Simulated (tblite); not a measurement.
# C2H7NSSi2 (SMILES N#C[SiH2]CS[SiH3]): a chain of runs

We compute energy and gradient (GFN2-xTB), then energy and forces, then energy and gradient of C2H7NSSi2. The setting varied is the starting guess. Input form: an ASE script.

Program for the calculation: tblite 0.8.0.

3 further runs of the same task are left out: 3 set aside as unsound or not needed.

### 1 The molecule

The species is C2H7NSSi2 (13 atoms), meant as a singlet with charge 0. SMILES: `N#C[SiH2]CS[SiH3]`. The coordinates come from a GFN2-xTB relaxation. This is one conformer, not always the lowest.

Bond lengths: N1–C2 1.145 Å, C2–Si3 1.868 Å, Si3–C4 1.905 Å, C4–S5 1.834 Å, S5–Si6 2.141 Å, Si3–H7 1.466 Å, Si3–H8 1.459 Å, C4–H9 1.088 Å, C4–H10 1.089 Å, Si6–H11 1.460 Å, Si6–H12 1.449 Å, Si6–H13 1.459 Å. Some angles: N1–C2–Si3 179.2°, C2–Si3–C4 106.7°, Si3–C4–S5 109.6°, C4–S5–Si6 99.8°, C2–Si3–H7 106.7°, C2–Si3–H8 108.1°, C4–Si3–H7 109.0°, C4–Si3–H8 111.5°, Si3–C4–H9 111.2°, Si3–C4–H10 111.8°.

### 2 Energy and gradient at GFN2-xTB (run 1)

The input, geom.xyz:

```xyz
13

N     -1.981490    -2.692080    -1.824100
C     -1.078900    -2.452750    -1.161050
Si     0.385030    -2.078770    -0.062750
C      0.181000    -0.279840     0.529820
S      0.477280     0.865810    -0.871200
Si     0.070360     2.733880     0.091350
H      0.286630    -2.976570     1.092520
H      1.599390    -2.247190    -0.854340
H      0.897500    -0.039830     1.313230
H     -0.821560    -0.091240     0.910560
H      1.047800     2.900520     1.163320
H      0.212300     3.702040    -0.977430
H     -1.275340     2.656040     0.650070
```

The input, calc.py:

```python
"""GFN2-xTB energy and gradient with ASE"""
import json
import numpy as np
from ase.io import read
from tblite.ase import TBLite
from ase.units import Hartree
from ase.units import Debye

atoms = read("geom.xyz")
start = atoms.get_positions()

atoms.calc = TBLite(method="GFN2-xTB", charge=0, guess="sad")
print(f"Energy: {atoms.get_potential_energy() / Hartree:.6f} Eh")
print(f"Dipole: {np.linalg.norm(atoms.get_dipole_moment()) / Debye:.4f} D")
for a, q in zip(atoms, atoms.get_charges()):
    print(f"{a.symbol}{a.index + 1} {q:+.4f}")
print("Forces (eV/angstrom):")
for a, F in zip(atoms, atoms.get_forces()):
    print(f"{a.symbol:<2} {F[0]:11.6f} {F[1]:11.6f} {F[2]:11.6f}")
json.dump(dict(energy=atoms.get_potential_energy(), forces=atoms.get_forces().tolist(), dipole=atoms.get_dipole_moment().tolist(), charges=atoms.get_charges().tolist(),
               symbols=atoms.get_chemical_symbols(), start=start.tolist(), final=atoms.positions.tolist()), open("results.json", "w"))
```

On the command line:

```sh
$ python calc.py
```

Log:

```text
------------------------------------------------------------
  cycle        total energy    energy error   density error
------------------------------------------------------------
      1     -17.11254035156  -1.7337788E+01   3.5831608E-01
      2     -17.35128152577  -2.3874117E-01   1.3655421E-01
      3     -17.34086695099   1.0414575E-02   1.3420337E-01
      4     -17.43905251273  -9.8185562E-02   5.7226411E-02
      5     -17.43980294157  -7.5042884E-04   2.2877098E-02
      6     -17.44055595981  -7.5301825E-04   1.8251370E-02
      7     -17.44100576910  -4.4980929E-04   5.7731614E-03
      8     -17.44107566511  -6.9896016E-05   2.4639163E-03
      9     -17.44107958459  -3.9194792E-06   1.0741346E-03
     10     -17.44108338374  -3.7991478E-06   5.9021162E-04
     11     -17.44108368204  -2.9829559E-07   1.6582008E-04
     12     -17.44108374256  -6.0524901E-08   1.0361639E-04
     13     -17.44108374608  -3.5182026E-09   5.0643730E-05
     14     -17.44108375120  -5.1153677E-09   1.2133328E-05
------------------------------------------------------------

 total:                                   0.008 sec
Energy: -17.441084 Eh
Dipole: 4.9036 D
N1 -0.1881
C2 +0.0118
Si3 +0.4774
C4 -0.0922
S5 -0.3664
Si6 +0.4848
H7 -0.0740
H8 -0.0496
H9 +0.0172
H10 +0.0238
H11 -0.0820
H12 -0.0806
H13 -0.0823
Forces (eV/angstrom):
N    -0.001854    0.003629    0.002610
C    -0.000468   -0.002244   -0.000183
Si    0.001061    0.001028   -0.001102
C    -0.000947   -0.006514    0.005458
S     0.002283    0.001634   -0.008557
Si   -0.004519   -0.000208    0.000895
H     0.000236   -0.000663    0.000331
H    -0.000058   -0.000003   -0.000649
H     0.003965    0.001382    0.000208
H     0.000450    0.001541    0.000879
H    -0.001919   -0.000890    0.005387
H     0.002625    0.001709   -0.000628
H    -0.000857   -0.000401   -0.004647
```

Wall time 0.62 s (1 thread of Arm Neoverse V1, shared host).

### 3 Energy and gradient at GFN2-xTB (run 2)

geom.xyz is that of step 2.

The input, script.py:

```python
import json
import numpy as np
from ase.io import read
from tblite.ase import TBLite
from ase.units import kcal, mol as mol_
from ase.units import Debye

atoms = read("geom.xyz")
start = atoms.get_positions()

atoms.calc = TBLite(method="GFN2-xTB", guess="eeq")
print(f"E: {atoms.get_potential_energy() / (kcal / mol_):.6f} kcal/mol")
print(f"Dipole: {np.linalg.norm(atoms.get_dipole_moment()) / Debye:.4f} D")
print("Charges:", np.round(atoms.get_charges(), 4))
print("Forces (eV/angstrom):")
for a, F in zip(atoms, atoms.get_forces()):
    print(f"{a.symbol:<2} {F[0]:11.6f} {F[1]:11.6f} {F[2]:11.6f}")
json.dump(dict(energy=atoms.get_potential_energy(), forces=atoms.get_forces().tolist(), dipole=atoms.get_dipole_moment().tolist(), charges=atoms.get_charges().tolist(),
               symbols=atoms.get_chemical_symbols(), start=start.tolist(), final=atoms.positions.tolist()), open("results.json", "w"))
```

On the command line:

```sh
$ python script.py
```

Log:

```text
------------------------------------------------------------
  cycle        total energy    energy error   density error
------------------------------------------------------------
      1     -17.28141629277  -1.7506664E+01   2.9867695E-01
      2     -17.40504461485  -1.2362832E-01   1.4046847E-01
      3     -17.38196827734   2.3076338E-02   1.1575648E-01
      4     -17.43199749073  -5.0029213E-02   5.8608036E-02
      5     -17.44087844029  -8.8809496E-03   3.0333298E-02
      6     -17.44038496356   4.9347673E-04   1.6456541E-02
      7     -17.44102992133  -6.4495777E-04   5.9034122E-03
      8     -17.44107610832  -4.6186995E-05   2.3969605E-03
      9     -17.44108331531  -7.2069867E-06   9.8716349E-04
     10     -17.44108321509   1.0022163E-07   7.4681093E-04
     11     -17.44108356956  -3.5447367E-07   3.6207490E-04
     12     -17.44108374202  -1.7246247E-07   1.3754247E-04
     13     -17.44108375051  -8.4842746E-09   3.9958216E-05
     14     -17.44108375154  -1.0279457E-09   1.2670123E-05
------------------------------------------------------------

 total:                                   0.008 sec
E: -10944.445289 kcal/mol
Dipole: 4.9036 D
Charges: [-0.1881  0.0119  0.4774 -0.0922 -0.3664  0.4848 -0.074  -0.0496  0.0172
  0.0238 -0.082  -0.0806 -0.0823]
Forces (eV/angstrom):
N    -0.001834    0.003631    0.002623
C    -0.000488   -0.002241   -0.000196
Si    0.001071    0.001023   -0.001106
C    -0.000951   -0.006497    0.005448
S     0.002280    0.001665   -0.008551
Si   -0.004508   -0.000264    0.000855
H     0.000235   -0.000671    0.000335
H    -0.000066   -0.000003   -0.000645
H     0.003977    0.001380    0.000215
H     0.000438    0.001538    0.000879
H    -0.001910   -0.000879    0.005405
H     0.002624    0.001711   -0.000625
H    -0.000869   -0.000393   -0.004637
```

Run time: 0.6 s. Hardware: 1 thread of Arm Neoverse V1, shared host.

### 4 Energy and forces at GFN2-xTB (run 3)

The input, input.xyz:

```xyz
13

N     -1.981490    -2.692080    -1.824100
C     -1.078900    -2.452750    -1.161050
Si     0.385030    -2.078770    -0.062750
C      0.181000    -0.279840     0.529820
S      0.477280     0.865810    -0.871200
Si     0.070360     2.733880     0.091350
H      0.286630    -2.976570     1.092520
H      1.599390    -2.247190    -0.854340
H      0.897500    -0.039830     1.313230
H     -0.821560    -0.091240     0.910560
H      1.047800     2.900520     1.163320
H      0.212300     3.702040    -0.977430
H     -1.275340     2.656040     0.650070
```

The input, job.py:

```python
import json
import numpy as np
from ase.io import read
from tblite.ase import TBLite
from ase.units import kJ, mol as mol_
from ase.units import Debye

atoms = read("input.xyz")
start = atoms.get_positions()

atoms.calc = TBLite(method="GFN2-xTB", guess="eeqbc")
print(f"E: {atoms.get_potential_energy() / (kJ / mol_):.6f} kJ/mol")
print(f"Dipole: {np.linalg.norm(atoms.get_dipole_moment()) / Debye:.4f} D")
for a, q in zip(atoms, atoms.get_charges()):
    print(f"{a.symbol}{a.index + 1} {q:+.4f}")
print("Forces (eV/angstrom):")
for a, F in zip(atoms, atoms.get_forces()):
    print(f"{a.symbol:<2} {F[0]:11.6f} {F[1]:11.6f} {F[2]:11.6f}")
json.dump(dict(energy=atoms.get_potential_energy(), forces=atoms.get_forces().tolist(), dipole=atoms.get_dipole_moment().tolist(), charges=atoms.get_charges().tolist(),
               symbols=atoms.get_chemical_symbols(), start=start.tolist(), final=atoms.positions.tolist()), open("results.json", "w"))
```

On the command line:

```sh
$ python job.py
```

Log:

```text
------------------------------------------------------------
  cycle        total energy    energy error   density error
------------------------------------------------------------
      1     -17.38477858950  -1.7610026E+01   2.8958841E-01
      2     -17.43302193174  -4.8243342E-02   1.2784049E-01
      3     -17.42306995540   9.9519763E-03   9.1331436E-02
      4     -17.43743905640  -1.4369101E-02   3.4910483E-02
      5     -17.43965274908  -2.2136927E-03   2.2636075E-02
      6     -17.44062933511  -9.7658604E-04   1.4019406E-02
      7     -17.44104531019  -4.1597507E-04   4.8152581E-03
      8     -17.44107645647  -3.1146281E-05   2.0874303E-03
      9     -17.44108342969  -6.9732219E-06   9.7996968E-04
     10     -17.44108363156  -2.0187208E-07   4.5399405E-04
     11     -17.44108366960  -3.8040032E-08   2.4048519E-04
     12     -17.44108374055  -7.0946438E-08   7.8994420E-05
     13     -17.44108375067  -1.0121532E-08   3.9186454E-05
     14     -17.44108375169  -1.0198455E-09   1.0816652E-05
------------------------------------------------------------

 total:                                   0.008 sec
E: -45791.559090 kJ/mol
Dipole: 4.9038 D
N1 -0.1881
C2 +0.0119
Si3 +0.4774
C4 -0.0922
S5 -0.3664
Si6 +0.4848
H7 -0.0740
H8 -0.0496
H9 +0.0172
H10 +0.0238
H11 -0.0820
H12 -0.0806
H13 -0.0823
Forces (eV/angstrom):
N    -0.001833    0.003630    0.002627
C    -0.000489   -0.002238   -0.000201
Si    0.001061    0.001030   -0.001106
C    -0.000948   -0.006511    0.005456
S     0.002282    0.001634   -0.008553
Si   -0.004517   -0.000216    0.000890
H     0.000235   -0.000668    0.000337
H    -0.000053   -0.000003   -0.000652
H     0.003968    0.001381    0.000209
H     0.000448    0.001541    0.000879
H    -0.001914   -0.000889    0.005392
H     0.002626    0.001710   -0.000634
H    -0.000864   -0.000401   -0.004644
```

It took 0.6 s on 1 thread of Arm Neoverse V1, shared host.

### 5 Results

```
                                 quantity         value
            run 1, GFN2-xTB: total energy  -17.44108 Eh
           run 1, GFN2-xTB: dipole moment        4.90 D
run 1, GFN2-xTB: largest force on an atom    0.009 eV/Å
```

What this shows: Mulliken charges (run 1, GFN2-xTB) run from -0.37 on S5 to +0.48 on Si6. Mulliken charges (run 3, GFN2-xTB) run from -0.37 on S5 to +0.48 on Si6.
